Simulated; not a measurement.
Predict the output of the script below (Python API).

Script `beo.py`:
```python
"""Active-space calculation on BeO."""

import dft
from ase import Atoms


def main() -> None:
    atoms = Atoms(["Be", "O"], positions=[
        (0.0, 0.0, 0.0),
        (0.0, 0.0, 1.56),
    ])
    molecule = dft.Crystal.molecule_from_ase(atoms)

    base = molecule.calculation()
    base = base.basis(gaussian="6-31G*")
    base = base.correlation(active_electrons=4, active_orbitals=5)
    for method in [None, "sc_nevpt2", "fic_mrcisd_q"]:
        r = (base if method is None else base.correlation(method)).run(threads=1).report
        space = r["configurations"]
        state = space["states"][0]
        print(method or "casscf", f"total {r['free_energy_ev'] / 27.211386246:.6f} Ha, active-space state {state['energy']['hartree']:.6f} Ha, mean field {r['reference_energy_ev'] / 27.211386246:.6f} Ha")
        print("  determinants", state["n_determinants"], " natural occupations", [round(n, 3) for n in space["natural_occupations"]])


if __name__ == "__main__":
    main()
```

`python beo.py` gives:
```text
casscf total -89.468506 Ha, active-space state -89.468506 Ha, mean field -89.358608 Ha
  determinants 100  natural occupations [1.98, 1.0, 0.995, 0.02, 0.005]
sc_nevpt2 total -89.604178 Ha, active-space state -89.468504 Ha, mean field -89.358608 Ha
  determinants 100  natural occupations [1.98, 1.0, 0.995, 0.02, 0.005]
fic_mrcisd_q total -89.621554 Ha, active-space state -89.468504 Ha, mean field -89.358608 Ha
  determinants 100  natural occupations [1.98, 1.0, 0.995, 0.02, 0.005]
```

Caveats:
- Total energies depend on the basis set; only differences at equal settings carry meaning.
- The geometry is a force-field or estimated start, not a minimum of this method, and the basis set is short of its limit. The active space starts as a window about the frontier orbitals and is then optimised, not chosen by chemistry.
- The spin state was assumed, and another may lie lower.
- Timing: 3.9 s on 1 thread of Arm Neoverse V1 (shared host), peak memory 0.16 GiB.
